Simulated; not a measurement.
# Si23BHO48 defect cell: relaxing the atoms and phonons

Aim: for Si23BHO48 defect cell, 2 runs in a chain (relaxing the atoms and phonons).

Computed with an electronic-structure code (DFT PBE, scalar-relativistic, plane waves, PAW, unless a step's input says otherwise).

**1. The structure to begin with**

It takes space group P1 (No. 1, triclinic). Conventional cell: a = 9.832 Å, b = 9.832 Å, c = 10.818 Å, α = 90.00°, β = 90.00°, γ = 120.00°. H (site symmetry 1) has 1 O at 0.97 Å as nearest neighbours. Around O (site symmetry 1) lie 1 H at 0.97 Å. Si (site symmetry 1) is surrounded by 4 O at 1.61 Å. B (site symmetry 1) is surrounded by 4 O at 1.61 Å. O (site symmetry 1) has 2 Si at 1.61 Å as nearest neighbours. Only part of the 73 independent sites is listed.

Coordinates:

```
H O Si B
1.0
     9.83160    0.00000    0.00000
    -4.91580    8.51442    0.00000
     0.00000    0.00000   10.81820
H O Si B
1 48 23 1
Direct
  0.12399 0.98691 0.01350
  0.20710 0.07310 0.05950
  0.07310 0.20710 0.94050
  0.86600 0.79290 0.89283
  0.07310 0.70710 0.94050
  0.13400 0.92690 0.77383
  0.29290 0.86600 0.10717
  0.13400 0.92690 0.27383
  0.79290 0.86600 0.10717
  0.36600 0.29290 0.89283
  0.29290 0.36600 0.10717
  0.42690 0.13400 0.22617
  0.92690 0.13400 0.22617
  0.92690 0.63400 0.22617
  0.57310 0.20710 0.94050
  0.36600 0.79290 0.89283
  0.42690 0.13400 0.72617
  0.70710 0.57310 0.05950
  0.92690 0.13400 0.72617
  0.92690 0.63400 0.72617
  0.20710 0.57310 0.05950
  0.70710 0.07310 0.05950
  0.86600 0.79290 0.39283
  0.57310 0.70710 0.94050
  0.36600 0.29290 0.39283
  0.20710 0.07310 0.55950
  0.86600 0.29290 0.89283
  0.13400 0.42690 0.77383
  0.29290 0.86600 0.60717
  0.13400 0.42690 0.27383
  0.07310 0.20710 0.44050
  0.63400 0.92690 0.77383
  0.79290 0.86600 0.60717
  0.07310 0.70710 0.44050
  0.63400 0.92690 0.27383
  0.63400 0.42690 0.77383
  0.79290 0.36600 0.10717
  0.29290 0.36600 0.60717
  0.63400 0.42690 0.27383
  0.36600 0.79290 0.39283
  0.42690 0.63400 0.22617
  0.57310 0.20710 0.44050
  0.86600 0.29290 0.39283
  0.42690 0.63400 0.72617
  0.70710 0.57310 0.55950
  0.57310 0.70710 0.44050
  0.20710 0.57310 0.55950
  0.70710 0.07310 0.55950
  0.79290 0.36600 0.60717
  0.23485 0.23485 0.00000
  0.00000 0.76515 0.83333
  0.23485 0.73485 0.00000
  0.73485 0.73485 0.00000
  0.50000 0.26515 0.83333
  0.00000 0.76515 0.33333
  0.76515 0.00000 0.16667
  0.26515 0.00000 0.66667
  0.00000 0.26515 0.83333
  0.76515 0.50000 0.16667
  0.50000 0.26515 0.33333
  0.26515 0.50000 0.16667
  0.00000 0.26515 0.33333
  0.76515 0.00000 0.66667
  0.73485 0.23485 0.00000
  0.50000 0.76515 0.83333
  0.23485 0.23485 0.50000
  0.76515 0.50000 0.66667
  0.26515 0.50000 0.66667
  0.23485 0.73485 0.50000
  0.50000 0.76515 0.33333
  0.73485 0.73485 0.50000
  0.73485 0.23485 0.50000
  0.26515 0.00000 0.16667
```

**2. Relaxing the atoms: Si23BHO48 defect cell, no spin**

input.yaml reads:

```yaml
crystal:
  lattice:
    - [9.8316, 0.0, 0.0]
    - [-4.9158, 8.51441536, 0.0]
    - [0.0, 0.0, 10.8182]
  atoms:
    - { symbol: H, position: [0.12398874, 0.98691234, 0.01350481] }
    - { symbol: O, position: [0.2071, 0.0731, 0.0595] }
    - { symbol: Si, position: [0.23485, 0.23485, 0.0] }
    - { symbol: B, position: [0.26515, 0.0, 0.16666667] }
    - { symbol: O, position: [0.0731, 0.2071, 0.9405] }
    - { symbol: O, position: [0.866, 0.7929, 0.89283333] }
    - { symbol: O, position: [0.0731, 0.7071, 0.9405] }
    - { symbol: O, position: [0.134, 0.9269, 0.77383333] }
    - { symbol: O, position: [0.2929, 0.866, 0.10716667] }
    - { symbol: Si, position: [0.0, 0.76515, 0.83333333] }
    - { symbol: O, position: [0.134, 0.9269, 0.27383333] }
    - { symbol: O, position: [0.7929, 0.866, 0.10716667] }
    - { symbol: O, position: [0.366, 0.2929, 0.89283333] }
    - { symbol: Si, position: [0.23485, 0.73485, 0.0] }
    - { symbol: Si, position: [0.73485, 0.73485, 0.0] }
    - { symbol: O, position: [0.2929, 0.366, 0.10716667] }
    - { symbol: O, position: [0.4269, 0.134, 0.22616667] }
    - { symbol: O, position: [0.9269, 0.134, 0.22616667] }
    - { symbol: O, position: [0.9269, 0.634, 0.22616667] }
    - { symbol: Si, position: [0.5, 0.26515, 0.83333333] }
    - { symbol: O, position: [0.5731, 0.2071, 0.9405] }
    - { symbol: O, position: [0.366, 0.7929, 0.89283333] }
    - { symbol: Si, position: [0.0, 0.76515, 0.33333333] }
    - { symbol: Si, position: [0.76515, 0.0, 0.16666667] }
    - { symbol: Si, position: [0.26515, 0.0, 0.66666667] }
    - { symbol: Si, position: [0.0, 0.26515, 0.83333333] }
    - { symbol: O, position: [0.4269, 0.134, 0.72616667] }
    - { symbol: O, position: [0.7071, 0.5731, 0.0595] }
    - { symbol: O, position: [0.9269, 0.134, 0.72616667] }
    - { symbol: O, position: [0.9269, 0.634, 0.72616667] }
    - { symbol: O, position: [0.2071, 0.5731, 0.0595] }
    - { symbol: Si, position: [0.76515, 0.5, 0.16666667] }
    - { symbol: O, position: [0.7071, 0.0731, 0.0595] }
    - { symbol: O, position: [0.866, 0.7929, 0.39283333] }
    - { symbol: O, position: [0.5731, 0.7071, 0.9405] }
    - { symbol: Si, position: [0.5, 0.26515, 0.33333333] }
    - { symbol: Si, position: [0.26515, 0.5, 0.16666667] }
    - { symbol: Si, position: [0.0, 0.26515, 0.33333333] }
    - { symbol: O, position: [0.366, 0.2929, 0.39283333] }
    - { symbol: O, position: [0.2071, 0.0731, 0.5595] }
    - { symbol: O, position: [0.866, 0.2929, 0.89283333] }
    - { symbol: O, position: [0.134, 0.4269, 0.77383333] }
    - { symbol: O, position: [0.2929, 0.866, 0.60716667] }
    - { symbol: O, position: [0.134, 0.4269, 0.27383333] }
    - { symbol: Si, position: [0.76515, 0.0, 0.66666667] }
    - { symbol: O, position: [0.0731, 0.2071, 0.4405] }
    - { symbol: Si, position: [0.73485, 0.23485, 0.0] }
    - { symbol: O, position: [0.634, 0.9269, 0.77383333] }
    - { symbol: O, position: [0.7929, 0.866, 0.60716667] }
    - { symbol: O, position: [0.0731, 0.7071, 0.4405] }
    - { symbol: O, position: [0.634, 0.9269, 0.27383333] }
    - { symbol: O, position: [0.634, 0.4269, 0.77383333] }
    - { symbol: O, position: [0.7929, 0.366, 0.10716667] }
    - { symbol: O, position: [0.2929, 0.366, 0.60716667] }
    - { symbol: O, position: [0.634, 0.4269, 0.27383333] }
    - { symbol: Si, position: [0.5, 0.76515, 0.83333333] }
    - { symbol: O, position: [0.366, 0.7929, 0.39283333] }
    - { symbol: Si, position: [0.23485, 0.23485, 0.5] }
    - { symbol: Si, position: [0.76515, 0.5, 0.66666667] }
    - { symbol: Si, position: [0.26515, 0.5, 0.66666667] }
    - { symbol: O, position: [0.4269, 0.634, 0.22616667] }
    - { symbol: O, position: [0.5731, 0.2071, 0.4405] }
    - { symbol: Si, position: [0.23485, 0.73485, 0.5] }
    - { symbol: Si, position: [0.5, 0.76515, 0.33333333] }
    - { symbol: Si, position: [0.73485, 0.73485, 0.5] }
    - { symbol: O, position: [0.866, 0.2929, 0.39283333] }
    - { symbol: O, position: [0.4269, 0.634, 0.72616667] }
    - { symbol: O, position: [0.7071, 0.5731, 0.5595] }
    - { symbol: O, position: [0.5731, 0.7071, 0.4405] }
    - { symbol: O, position: [0.2071, 0.5731, 0.5595] }
    - { symbol: O, position: [0.7071, 0.0731, 0.5595] }
    - { symbol: O, position: [0.7929, 0.366, 0.60716667] }
    - { symbol: Si, position: [0.73485, 0.23485, 0.5] }
scf:
  occupations: { method: fixed }
output:
  forces: true
  stress: false
  eigenvalues: true
kpoints:
  mp_grid: { grid: [1, 1, 1] }
hamiltonian:
  xc: pbe
relax:
  f_tol: 0.01
  max_steps: 100
```

On the command line:

```console
$ dft run input.yaml --threads 8 --pin off --max-ram 18432MiB --backend cpu --events-out ev --progress --plain --runs-dir out
```

What it wrote:

```text
Warning: RAYON_NUM_THREADS=8 ignored (pool sized by the plan → 8); use --threads N
Engine: dft, x86_64-unknown-linux-gnu
Pseudopotentials: kind: paw
Pseudopotential: H, paw, valence charge 1, recommended cutoff 420 eV (normal), H.paw
Pseudopotential: O, paw, valence charge 6, recommended cutoff 420 eV (normal), O.paw
Pseudopotential: Si, paw, valence charge 4, recommended cutoff 420 eV (normal), Si.paw
Pseudopotential: B, paw, valence charge 3, recommended cutoff 420 eV (normal), B.paw
Functional definition: PBE
  parameter kappa = 0.804
  parameter beta = 0.06672455060314922
  exchange = pbe_x(kappa = kappa, mu = beta*pi^2/3)
  correlation = pbe_c(beta = beta)
Crystal: 73 atoms, lattice volume = 905.595 Å³
Basis set: ecut = 420 eV, 17821 PW (Γ), exchange–correlation on 144×144×150 points (8 copies of the dense FFT grid, shifted against one another)
Bands: 265, of which v1, the nominal top of the filled ones, is band 192 counted from 1 (191 counted from 0)
Symmetry: 1 space group operations
Space group: P1 (ITA 1), of the structure as read, at distance tolerance 9.7e-5 Å
k-points: 1
Non-local potential: H, projectors of the file, l = 0: 2, l = 1: 1
Non-local potential: O, projectors of the file, l = 0: 2, l = 1: 2, l = 2: 1
Non-local potential: Si, projectors of the file, l = 0: 2, l = 1: 2, l = 2: 2
Non-local potential: B, projectors of the file, l = 0: 2, l = 1: 2, l = 2: 1
PAW form: soft (Blöchl's): semilocal exchange-correlation on the pseudo side does not see the compensation charge
PAW one-centre angular grid: H, 110 points (default); XC on 64 Gauss nodes
PAW one-centre angular grid: O, 110 points (default); XC on 64 Gauss nodes
PAW one-centre angular grid: Si, 110 points (default); XC on 64 Gauss nodes
PAW one-centre angular grid: B, 110 points (default); XC on 64 Gauss nodes
Initial density: superposition of atomic densities (neutral atoms: chi_scale 0, normalization atom), corrected by the library's trained network
Initial wavefunctions: pseudopotential atomic-orbital guess
Functional: x = pbe(κ = 0.804, μ = 0.2195149727645171), c = pbe(β = 0.06672455060314922)
SCF iter   1: F=—  HF=-42109.348656 eV  |F-HF|=—  |Δ(HF+E_count)|=         —  Δρ=1.68e-3  dr2=2.84e-2  ethr=1.77e-3  ⟨swp⟩=5.0  Hψ=1057  notcnv=0  defer=71
preconditioner: auto → Resta (q_TF=auto, 2.365 Å⁻¹)  ε∞=3.0  [insulator: Δε(μ)=5.084 eV  Ē_g=16.984 eV  n_scr=212 (ndim 8)  ℏωp=24.2 eV  f_vac=0.113  ε∞_Penn≈3.0]
SCF iter   2: F=—  HF=-42109.355602 eV  |F-HF|=—  |Δ(HF+E_count)|=   6.95e-3  Δρ=8.05e-4  dr2=6.40e-3  ethr=7.40e-6  ⟨swp⟩=3.0  Hψ=451  notcnv=0  defer=71
SCF iter   3: F=—  HF=-42109.358229 eV  |F-HF|=—  |Δ(HF+E_count)|=   2.63e-3  Δρ=3.08e-4  dr2=1.08e-3  ethr=1.67e-6  ⟨swp⟩=2.0  Hψ=394  notcnv=0  defer=71
SCF iter   4: F=—  HF=-42109.357441 eV  |F-HF|=—  |Δ(HF+E_count)|=   7.88e-4  Δρ=1.11e-4  dr2=1.12e-4  ethr=2.82e-7  ⟨swp⟩=2.0  Hψ=394  notcnv=0  defer=71
SCF iter   5: F=—  HF=-42109.357462 eV  |F-HF|=—  |Δ(HF+E_count)|=   2.05e-5  Δρ=5.15e-5  dr2=1.86e-5  ethr=2.90e-8  ⟨swp⟩=3.0  Hψ=393  notcnv=0  defer=71
SCF iter   6: F=-42109.357464 eV  HF=-42109.357464 eV  |F-HF|=1.99e-7  |Δ(HF+E_count)|=   2.24e-6  Δρ=1.75e-5  dr2=2.09e-6  ethr=6.51e-10  ⟨swp⟩=16.0  Hψ=1946  notcnv=0
SCF 1 converged in 6 iterations: F = -42109.357464 eV  dr2 = 2.09e-6
relax step   1: F+E_penalty+E_count = -42109.35746431 eV  Δ(F+E_penalty+E_count) = +0.000e0 eV  max|allowed force component| = 3.984e0 eV/Å  Δτ_max = 0.0000 Å  (6 SCF iters, dr2 threshold 2.50e-6 eV, accepted)
[... 11 lines left out ...]
relax step   2: F+E_penalty+E_count = -42110.88382852 eV  Δ(F+E_penalty+E_count) = -1.526e0 eV  max|allowed force component| = 2.190e0 eV/Å  Δτ_max = 0.1158 Å  (6 SCF iters, dr2 threshold 1.00e-4 eV, accepted)
[... 25 lines left out ...]
relax step   5: F+E_penalty+E_count = -42111.76094699 eV  Δ(F+E_penalty+E_count) = -6.913e-2 eV  max|allowed force component| = 5.499e-1 eV/Å  Δτ_max = 0.1954 Å  (5 SCF iters, dr2 threshold 8.35e-5 eV, accepted)
[... 46 lines left out ...]
[... 124 lines left out ...]
    - { symbol: O, position: [0.5628484933522198, 0.2045662076164982, 0.9437532244145573] }
    - { symbol: O, position: [0.36637013408438, 0.8037342199342411, 0.8952848327325416] }
    - { symbol: Si, position: [0.00862164955653344, 0.764257639686123, 0.3318020313539708] }
    - { symbol: Si, position: [0.7744613662083325, 0.006640106924015261, 0.16151288742412004] }
    - { symbol: Si, position: [0.26523782497602777, -0.0034623962236367198, 0.6640198438842404] }
    - { symbol: Si, position: [-0.005868314553669762, 0.27446626855898676, 0.82671252277774] }
    - { symbol: O, position: [0.4282510285713823, 0.13346971303703453, 0.7226961235583306] }
    - { symbol: O, position: [0.7041108659028932, 0.5727465905657235, 0.058957712148733785] }
    - { symbol: O, position: [0.9302055165926114, 0.1385073697291538, 0.721371882431381] }
    - { symbol: O, position: [0.9306127079514133, 0.6243399180375414, 0.7297729688423041] }
    - { symbol: O, position: [0.2105767096718098, 0.577897061567928, 0.06068832718190012] }
    - { symbol: Si, position: [0.7622897088031664, 0.4959609099066567, 0.1652300197331583] }
    - { symbol: O, position: [0.7117633957488709, 0.07311883518041606, 0.05096903621376897] }
    - { symbol: O, position: [0.8804858484795903, 0.8039095695407316, 0.39184620942618703] }
    - { symbol: O, position: [0.571518142161556, 0.714993229493789, 0.9485391817557053] }
    - { symbol: Si, position: [0.4891751475372399, 0.25198528113305685, 0.3287409317824781] }
    - { symbol: Si, position: [0.26943437432236805, 0.5025843206067149, 0.16718537354531227] }
    - { symbol: Si, position: [0.0022210687025084053, 0.2706819042143453, 0.3336820646513501] }
    - { symbol: O, position: [0.35967473558312746, 0.2895959468395288, 0.38816253077795176] }
    - { symbol: O, position: [0.2026556281879452, 0.06529627153783993, 0.5548262327671422] }
    - { symbol: O, position: [0.8533249636244888, 0.29900692673023993, 0.8790827919641288] }
    - { symbol: O, position: [0.13055638819818527, 0.43680087270485524, 0.7674493632526381] }
    - { symbol: O, position: [0.2982212422433711, 0.8628658952666253, 0.6072344486565148] }
    - { symbol: O, position: [0.13987128897630902, 0.43578523378333917, 0.27810803515500343] }
    - { symbol: Si, position: [0.766588466121288, -0.0003451997496612899, 0.6646525592131419] }
    - { symbol: O, position: [0.06811824341722722, 0.20802446351232978, 0.4450307512934885] }
    - { symbol: Si, position: [0.7307686358093795, 0.23506653274030903, -0.005342024202878005] }
    - { symbol: O, position: [0.6349918952247371, 0.9317571411104598, 0.7737274934336851] }
    - { symbol: O, position: [0.8002738970127763, 0.8653358935191382, 0.610773435463188] }
    - { symbol: O, position: [0.07462257451004983, 0.6982236874550695, 0.4404684017693009] }
    - { symbol: O, position: [0.6427609917134294, 0.9316325031358913, 0.2692483930501444] }
    - { symbol: O, position: [0.6289329129006321, 0.428935319702291, 0.7734970315829215] }
    - { symbol: O, position: [0.7973655882999526, 0.36628669052983037, 0.10357632874981115] }
    - { symbol: O, position: [0.29732888003331376, 0.3609376972725608, 0.6118632051637228] }
    - { symbol: O, position: [0.6243957802214306, 0.4149431683273378, 0.26796279628636477] }
    - { symbol: Si, position: [0.4993548091057023, 0.7708773033440479, 0.8367201886146604] }
    - { symbol: O, position: [0.374680501921082, 0.8010796891036378, 0.3877215645769596] }
    - { symbol: Si, position: [0.2324865721846076, 0.23178513661147868, 0.5000400425647531] }
    - { symbol: Si, position: [0.7651896765969147, 0.49573843297976383, 0.6674785682990414] }
    - { symbol: Si, position: [0.27065262125252376, 0.5004334810875224, 0.6656747210688971] }
    - { symbol: O, position: [0.4369068635804137, 0.6345339828112952, 0.22406396409960885] }
    - { symbol: O, position: [0.5638603285747701, 0.1977955051098279, 0.4399502448595157] }
    - { symbol: Si, position: [0.24236797538580274, 0.7343386236010097, 0.4964544542449993] }
    - { symbol: Si, position: [0.5087733255496514, 0.7687078093776456, 0.3306311031685231] }
    - { symbol: Si, position: [0.7454473794278735, 0.7384642538882152, 0.4988385637192495] }
    - { symbol: O, position: [0.8617700145556135, 0.2949017234225106, 0.387985677057033] }
    - { symbol: O, position: [0.4302280243339942, 0.6343288430524741, 0.731192929272001] }
    - { symbol: O, position: [0.7156029133365641, 0.5729412879003764, 0.5554576011087721] }
    - { symbol: O, position: [0.581795549451211, 0.7104529965720635, 0.4393479055517324] }
    - { symbol: O, position: [0.22121579787600426, 0.5713148476473371, 0.5498564207706926] }
    - { symbol: O, position: [0.7044776954694091, 0.06438164331575376, 0.5520720415555553] }
    - { symbol: O, position: [0.7881268110971105, 0.3564252763638901, 0.609073419989085] }
    - { symbol: Si, position: [0.7295024335805618, 0.2291313207533171, 0.4970253405508971] }
```

Run time: 45 s. Hardware: 8 threads of Intel Xeon 6975P-C (Granite Rapids), shared host; peak memory 1.2 GiB.

Relaxation path:

| step | energy from step 1 (eV/cell) | largest force component (eV/Å) |
| --- | --- | --- |
| 1 | 0.0000 | 3.9837 |
| 2 | -1.5264 | 2.1901 |
| 3 | -2.1275 | 1.4078 |
| 4 | -2.3343 | 0.6377 |
| 5 | -2.4035 | 0.5499 |
| 6 | -2.4672 | 0.6004 |
| 7 | -2.4985 | 1.4811 |
| 8 | -2.5843 | 0.2046 |
| 9 | -2.5330 | 1.0824 |
| 10 | -2.5936 | 0.1268 |
| 11 | -2.5932 | 0.2934 |
| 12 | -2.5961 | 0.0422 |
| 13 | -2.5967 | 0.0104 |
| 14 | -2.5967 | 0.0085 |

Step 1 is the start. Steps 9, 11 were tried and not accepted.

(Continued in part 2 of 2.)
